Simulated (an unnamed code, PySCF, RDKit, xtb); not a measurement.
# Which structure has the formula CH7AlBO+?, part 3 of 3

Given the formula CH7AlBO+ (charge +1) and nothing else, which arrangement of the atoms is the most stable in the gas at 600 K, and what are its properties?

xtb, the unnamed code and PySCF; isolated molecules. The steps go on from the part before.

## Step 15: Frequencies after a tight-binding relaxation (GFN2-xTB)

Input file start.xyz:

```xyz
11
c312a
C     -1.642752    -0.431556     0.170183
Al     0.744224    -2.144982    -1.869840
B     -0.846757     0.327610    -0.890728
O      0.127255    -0.357792    -1.726436
H     -2.719136    -0.263552    -0.023972
H     -1.466320    -1.508598     0.288213
H     -1.476749     0.067540     1.143864
H      0.034598    -3.080240    -0.849439
H     -0.920138     1.496550    -1.147150
H      0.550925     0.261866    -2.352284
H      1.806389    -2.092552    -3.011115
```

Command:

```console
xtb start.xyz --gfn 2 --ohess tight --chrg 1
```

Log, shortened:

```text
[...]
         ::                     SUMMARY                     ::
         :::::::::::::::::::::::::::::::::::::::::::::::::::::
         :: total energy             -11.716689688618 Eh    ::
         :: gradient norm              0.000045692472 Eh/a0 ::
         :: HOMO-LUMO gap              4.047312457842 eV    ::
         ::.................................................::
         :: SCC energy               -11.836042898510 Eh    ::
         :: -> isotropic ES            0.146421987212 Eh    ::
         :: -> anisotropic ES         -0.005762185085 Eh    ::
         :: -> anisotropic XC         -0.007506393695 Eh    ::
         :: -> dispersion             -0.003935253010 Eh    ::
         :: repulsion energy           0.119353209892 Eh    ::
         :: add. restraining           0.000000000000 Eh    ::
         :: total charge               1.000000000000 e     ::
         :::::::::::::::::::::::::::::::::::::::::::::::::::::
[...]
          | TOTAL ENERGY              -11.716689688618 Eh   |
          | TOTAL ENTHALPY            -11.634124430698 Eh   |
          | TOTAL FREE ENERGY         -11.671069496991 Eh   |
          | GRADIENT NORM               0.000045688697 Eh/α |
[...]
```

## Step 16: Electronic excitations (TD-PBE0/def2-SVPD)

An in-house driver calls PySCF's response routines at TD-PBE0/def2-SVPD; it has no typed input.

Log:

```text
coarse grid: 9224 points
cycle   1  E = -384.0452592322  dE =  2.887e-01  |g| = 4.869e-01  |ddm| = 4.033e+00
cycle   2  E = -384.0339441459  dE =  1.132e-02  |g| = 5.730e-01  |ddm| = 1.320e+00
cycle   3  E = -384.0966805272  dE = -6.274e-02  |g| = 8.756e-02  |ddm| = 5.303e-01
cycle   4  E = -384.0982411739  dE = -1.561e-03  |g| = 2.553e-02  |ddm| = 1.443e-01
cycle   5  E = -384.0983978779  dE = -1.567e-04  |g| = 4.141e-03  |ddm| = 3.171e-02
cycle   6  E = -384.0984027085  dE = -4.831e-06  |g| = 5.438e-04  |ddm| = 1.398e-02
final grid: 83120 points
cycle   7  E = -384.1550810295  dE = -2.029e-05  |g| = 5.645e-03  |ddm| = 5.576e-02
cycle   8  E = -384.1550774169  dE =  3.613e-06  |g| = 7.093e-03  |ddm| = 1.289e-02
cycle   9  E = -384.1550884635  dE = -1.105e-05  |g| = 8.052e-04  |ddm| = 6.486e-03
cycle  10  E = -384.1550885953  dE = -1.318e-07  |g| = 8.729e-05  |ddm| = 7.877e-04
cycle  11  E = -384.1550885969  dE = -1.579e-09  |g| = 3.002e-05  |ddm| = 1.885e-04
cycle  12  E = -384.1550885971  dE = -2.691e-10  |g| = 4.258e-06  |ddm| = 6.086e-05
converged SCF energy = -384.1550885971

Static polarisability (au): isotropic 51.505, principal 41.693 52.242 60.580

Singlet excitations
state   eV       nm        f      main configurations
  1   6.0542    204.8   0.00003   H->L 0.98
  2   6.7566    183.5   0.00614   H-1->L 0.56, H-1->L+1 0.39
  3   7.2858    170.2   0.00590   H-1->L+1 0.47, H-1->L 0.43, H->L+1 0.08
  4   7.5522    164.2   0.00128   H->L+1 0.83, H-1->L+1 0.09
  5   7.6793    161.5   0.00148   H->L+2 0.93
  6   7.7788    159.4   0.03533   H-2->L 0.87
  7   8.1793    151.6   0.02136   H-3->L 0.96
  8   8.2349    150.6   0.01459   H-1->L+2 0.97

Triplet excitations (Tamm-Dancoff, eV): 5.4575 6.1242 6.7527
```

The roots found:

```
excited state  energy (eV)  strength
            1        6.054    0.0000
            2        6.757    0.0061
            3        7.286    0.0059
            4        7.552    0.0013
            5        7.679    0.0015
            6        7.779    0.0353
            7        8.179    0.0214
            8        8.235    0.0146
```

## Step 17: NMR shieldings (GIAO PBE0/pcSseg-1)

An in-house driver calls PySCF's response routines at GIAO PBE0/pcSseg-1; it has no typed input.

Log:

```text
coarse grid: 9224 points
cycle   1  E = -384.2178533061  dE =  3.162e-01  |g| = 5.143e-01  |ddm| = 2.706e+00
cycle   2  E = -384.2036711932  dE =  1.418e-02  |g| = 6.167e-01  |ddm| = 6.941e-01
cycle   3  E = -384.2715527541  dE = -6.788e-02  |g| = 8.831e-02  |ddm| = 3.268e-01
cycle   4  E = -384.2730464048  dE = -1.494e-03  |g| = 2.554e-02  |ddm| = 7.892e-02
cycle   5  E = -384.2731904226  dE = -1.440e-04  |g| = 5.025e-03  |ddm| = 1.844e-02
cycle   6  E = -384.2731961050  dE = -5.682e-06  |g| = 8.160e-04  |ddm| = 5.047e-03
final grid: 83120 points
cycle   7  E = -384.3016899875  dE = -1.790e-05  |g| = 6.609e-03  |ddm| = 1.377e-02
cycle   8  E = -384.3016846011  dE =  5.386e-06  |g| = 8.523e-03  |ddm| = 8.482e-03
cycle   9  E = -384.3016992216  dE = -1.462e-05  |g| = 9.379e-04  |ddm| = 4.644e-03
cycle  10  E = -384.3016993907  dE = -1.691e-07  |g| = 9.256e-05  |ddm| = 5.715e-04
cycle  11  E = -384.3016993925  dE = -1.799e-09  |g| = 3.430e-05  |ddm| = 9.236e-05
cycle  12  E = -384.3016993928  dE = -2.655e-10  |g| = 5.413e-06  |ddm| = 3.066e-05
converged SCF energy = -384.3016993928

GIAO shielding tensors (ppm)
atom      isotropic    diamagn.    paramagn.     s11        s22        s33       span
  0 C      175.273     255.569     -80.296    144.191    188.870    192.757     48.565
  1 Al     366.945     791.923    -424.979    164.770    335.700    600.365    435.595
  2 B       37.329     195.582    -158.253    -50.905     75.843     87.049    137.954
  3 O      174.730     394.810    -220.080     52.807    193.285    278.098    225.291
  4 H       29.296      27.043       2.253     25.694     26.494     35.698     10.004
  5 H       29.864      31.372      -1.508     25.048     29.194     35.349     10.300
  6 H       29.303      30.321      -1.017     25.696     26.504     35.709     10.013
  7 H       25.706      27.003      -1.297     21.803     24.977     30.338      8.535
  8 H       25.507      29.188      -3.681     23.917     24.976     27.629      3.712
  9 H       23.525      29.449      -5.924     16.656     20.646     33.273     16.618
 10 H       25.995      26.152      -0.157     22.747     23.770     31.468      8.722
```

Isotropic shieldings, averaged over atoms that the bond graph makes equivalent (absolute, not shifts):

```
     atoms  shielding (ppm)
        C1            175.3
       Al2            366.9
        B3             37.3
        O4            174.7
H5, H6, H7            29.49
   H8, H11            25.85
        H9            25.51
       H10            23.53
```

## Step 18: One electron fewer at the same geometry (PBE0/def2-TZVPD)

Input file input.yaml:

```yaml
crystal:
  periodic: [false, false, false]
  atoms:
    - {symbol: C, position_ang: [-1.642752, -0.431556, 0.170183]}
    - {symbol: Al, position_ang: [0.744224, -2.144982, -1.869840]}
    - {symbol: B, position_ang: [-0.846757, 0.327610, -0.890728]}
    - {symbol: O, position_ang: [0.127255, -0.357792, -1.726436]}
    - {symbol: H, position_ang: [-2.719136, -0.263552, -0.023972]}
    - {symbol: H, position_ang: [-1.466320, -1.508598, 0.288213]}
    - {symbol: H, position_ang: [-1.476749, 0.067540, 1.143864]}
    - {symbol: H, position_ang: [0.034598, -3.080240, -0.849439]}
    - {symbol: H, position_ang: [-0.920138, 1.496550, -1.147150]}
    - {symbol: H, position_ang: [0.550925, 0.261866, -2.352284]}
    - {symbol: H, position_ang: [1.806389, -2.092552, -3.011115]}
basis:
  gaussian:
    orbitals: def2-TZVPD
total_charge: 2
magnetization:
  spin_polarized: true
  initial_magnetization: 1
hamiltonian:
  xc: pbe0
```

Command:

```console
dft run input.yaml --threads 2 --pin off --max-ram 4350MiB --events-out events.jsonl --progress --plain --runs-dir runs
```

Log, shortened:

```text
Warning: RAYON_NUM_THREADS=2 ignored (pool sized by the plan → 2); use --threads N
[... 2 set-up lines as earlier in the session ...]
[...]
1174 factors; their error is unknown
[...]
mean field -10443.50708612 eV, -383.7918065516 hartree, gradient 9.5e-6 eV, S^2 0.760210; 3 other end points of the search recorded, 0 dependent functions left out
reference -10443.50712003 eV, -383.7918077978 hartree; 19, 18 occupied and 201, 202 virtual orbitals, 1174 factors
Total energy: -10443.50712003 eV, -383.7918077978 hartree
```

Run time: 18 s. Hardware: 2 threads of Arm Neoverse V1, shared host; peak memory 0.63 GiB.

Difference from the parent: 16.30 eV.

## Step 19: One electron more at the same geometry (PBE0/def2-TZVPD)

input.yaml: that of step 18 with these lines changed.

```diff
@@ -17,3 +17,6 @@
     orbitals: def2-TZVPD
-total_charge: 2
+scf:
+  lower_state_search: off
+hamiltonian:
+  xc: {name: PBE0}
 magnetization:
@@ -21,3 +24 @@
   initial_magnetization: 1
-hamiltonian:
-  xc: pbe0
```

Command:

```console
dft run input.yaml --threads 2 --pin off --max-ram 4350MiB --events-out events.jsonl --progress --plain --runs-dir runs
```

Log, shortened:

```text
Warning: RAYON_NUM_THREADS=2 ignored (pool sized by the plan → 2); use --threads N
[... 2 set-up lines as earlier in the session ...]
[...]
1174 factors; their error is unknown
[...]
mean field -10464.65807476 eV, -384.5690910475 hartree, gradient 8.8e-6 eV, S^2 0.757177; 0 other end points of the search recorded, 0 dependent functions left out
reference -10464.65811798 eV, -384.5690926356 hartree; 20, 19 occupied and 200, 201 virtual orbitals, 1174 factors
Total energy: -10464.65811798 eV, -384.5690926356 hartree
Checks for a lower state left out: stability, starts, cluster_reference, orbital_swaps, neighbouring_geometries, increment
```

Wall time 5.4 s (2 threads of Arm Neoverse V1, shared host); peak memory 0.58 GiB.

Parent less the species with the added electron: 4.85 eV.

## Step 20: The triplet at the same geometry (PBE0/def2-TZVPD)

input.yaml: that of step 19 with these lines changed.

```diff
@@ -17,8 +17,7 @@
     orbitals: def2-TZVPD
-scf:
-  lower_state_search: off
+magnetization:
+  spin_polarized: true
+  initial_magnetization: 2
+total_charge: 1
 hamiltonian:
   xc: {name: PBE0}
-magnetization:
-  spin_polarized: true
-  initial_magnetization: 1
```

Command:

```console
dft run input.yaml --threads 2 --pin off --max-ram 4350MiB --events-out events.jsonl --progress --plain --runs-dir runs
```

Log, shortened:

```text
Warning: RAYON_NUM_THREADS=2 ignored (pool sized by the plan → 2); use --threads N
[... 2 set-up lines as earlier in the session ...]
[...]
1174 factors; their error is unknown
[...]
mean field -10454.22729070 eV, -384.1857668035 hartree, gradient 2.4e-5 eV, S^2 2.009656; 4 other end points of the search recorded, 0 dependent functions left out
reference -10454.22732694 eV, -384.1857681354 hartree; 20, 18 occupied and 200, 202 virtual orbitals, 1174 factors
Total energy: -10454.22732694 eV, -384.1857681354 hartree
```

Wall time 13 s (2 threads of Arm Neoverse V1, shared host); peak memory 0.64 GiB.

It lies 5.58 eV above the singlet.

## Step 21: What came out

What follows sums up all 3 parts.

```
                                                     quantity                                                                                value
                                       lowest structure found                                                           CB[OH+][AlH2], singlet, Cs
                                                next finalist                                  B[OH+][AlH][CH3], singlet, 0.6 kcal/mol higher in G
                    share at equilibrium, among the finalists                                                                               49.1 %
                                                       funnel  76 starts, 58 minima at GFN2-xTB, 12 screening runs, 1 rescued, 6 relaxed, 4 ranked
harmonic wavenumbers, lowest and highest (r2SCAN-D4/def2-SVP)                                                                     91 and 3698 cm⁻¹
                          rotational constants, same geometry                                                         0.4139, 0.1023, 0.08325 cm⁻¹
                                HOMO energy (PBE0/def2-TZVPD)                                                                            -14.11 eV
                                LUMO energy (PBE0/def2-TZVPD)                                                                             -6.45 eV
                              HOMO–LUMO gap (PBE0/def2-TZVPD)                                                                              7.66 eV
                        lowest excitation (TD-PBE0/def2-SVPD)                                                                  6.05 eV (f = 0.000)
                 strongest of the states computed, same level                                                                  7.78 eV (f = 0.035)
          lowest triplet excitation, same level, Tamm-Dancoff                                                                              5.46 eV
                                   vertical ionisation energy                                                                             16.30 eV
               vertical recombination energy (electron added)                                                                              4.85 eV
                                vertical triplet less singlet                                                                             +5.58 eV
```

In words: The lowest structure found is `CB[OH+][AlH2]`. Its margin of 0.6 kcal/mol is inside the likely error of CCSD(T)/def2-SVP + MP2/def2-TZVPP - MP2/def2-SVP with harmonic terms (about 1.5 kcal/mol), so the order of the first two is not settled. GFN2-xTB, r2SCAN-D4/def2-SVP, relaxed, HF/def2-SVP and MP2/def2-SVP already put its bonding pattern lowest among the structures in one piece; HF/STO-3G and r2SCAN-D4/def2-SVP favour the singlet B[OH+][AlH][CH3]. 3 minima inside the window were never screened. The search is not exhaustive (a finite list of starts, one conformer a finalist), so a lower isomer can't be ruled out. Patterns outside the rules of the enumeration were met only by chance.
